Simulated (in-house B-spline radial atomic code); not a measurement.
**Fr⁺: ionisation energy by several methods**

One table from this session's results is given with a row withheld; the runs are named, their logs left out.

Method: scalar-relativistic (X2C), several functionals, spin-polarised, exact exchange averaged over the configuration; spherical all-electron atom at the radial basis limit. Code: in-house B-spline radial atomic code version 1.

## What is computed

* element: francium (Z = 87)
* charge: +1
* electrons: 86
* configuration: [Xe] 4f14 5d10 6s2 6p6
* nucleus: Fermi, rms radius 5.695 fm

Outer shells as boxes (Hund's rule):

[Xe] 4f14 5d10 6s2 6p6
```
[Xe] core
4f [↑↓][↑↓][↑↓][↑↓][↑↓][↑↓][↑↓]
5d [↑↓][↑↓][↑↓][↑↓][↑↓]
6s [↑↓]
6p [↑↓][↑↓][↑↓]
```

Where spins are not typed, each open shell is filled with up spins first.

The first run:

Input settings:

```ini
Z = 87
electrons = 86.0
configuration = [Xe] 4f14 5d10 6s2 6p6
hamiltonian = x2c
method = b97_1
spin_polarised = True
nucleus = fermi
rms_radius = 5.6951
mass_number = 223
atomic_mass = 223.019734241
speed_of_light = 137.035999084
exact_exchange = averaged over the configuration
```

Run with:

```sh
$ python run_scf.py task.json out
```

One command runs all members of the session, one after another, from task.json.

Among the steps run: B97-1, a global hybrid; ωB97X, a range-separated hybrid; HSE06, a range-separated hybrid; BHandHLYP, a global hybrid; PBE0, a global hybrid; CAM-B3LYP, a range-separated hybrid.

One table of the session follows, with a row left open; its other results are not shown here.

| method | ΔSCF (eV) |
| --- | --- |
| B97-1 | 21.940 |
| BHandHLYP | ? |
| PBE0 | 22.049 |
| ωB97X | 21.804 |
| HSE06 | 22.012 |
| CAM-B3LYP | 22.018 |

Q: Estimate the row for BHandHLYP from the others.

The run gave: ΔSCF (eV): 21.978. In the column «ΔSCF (eV)» it lies between B97-1 (21.940) and HSE06 (22.012).

Cost: 6 timed runs behind this needed 0.47 to 3.1 s of wall time each (median 1.2 s), on one thread (processor not recorded).
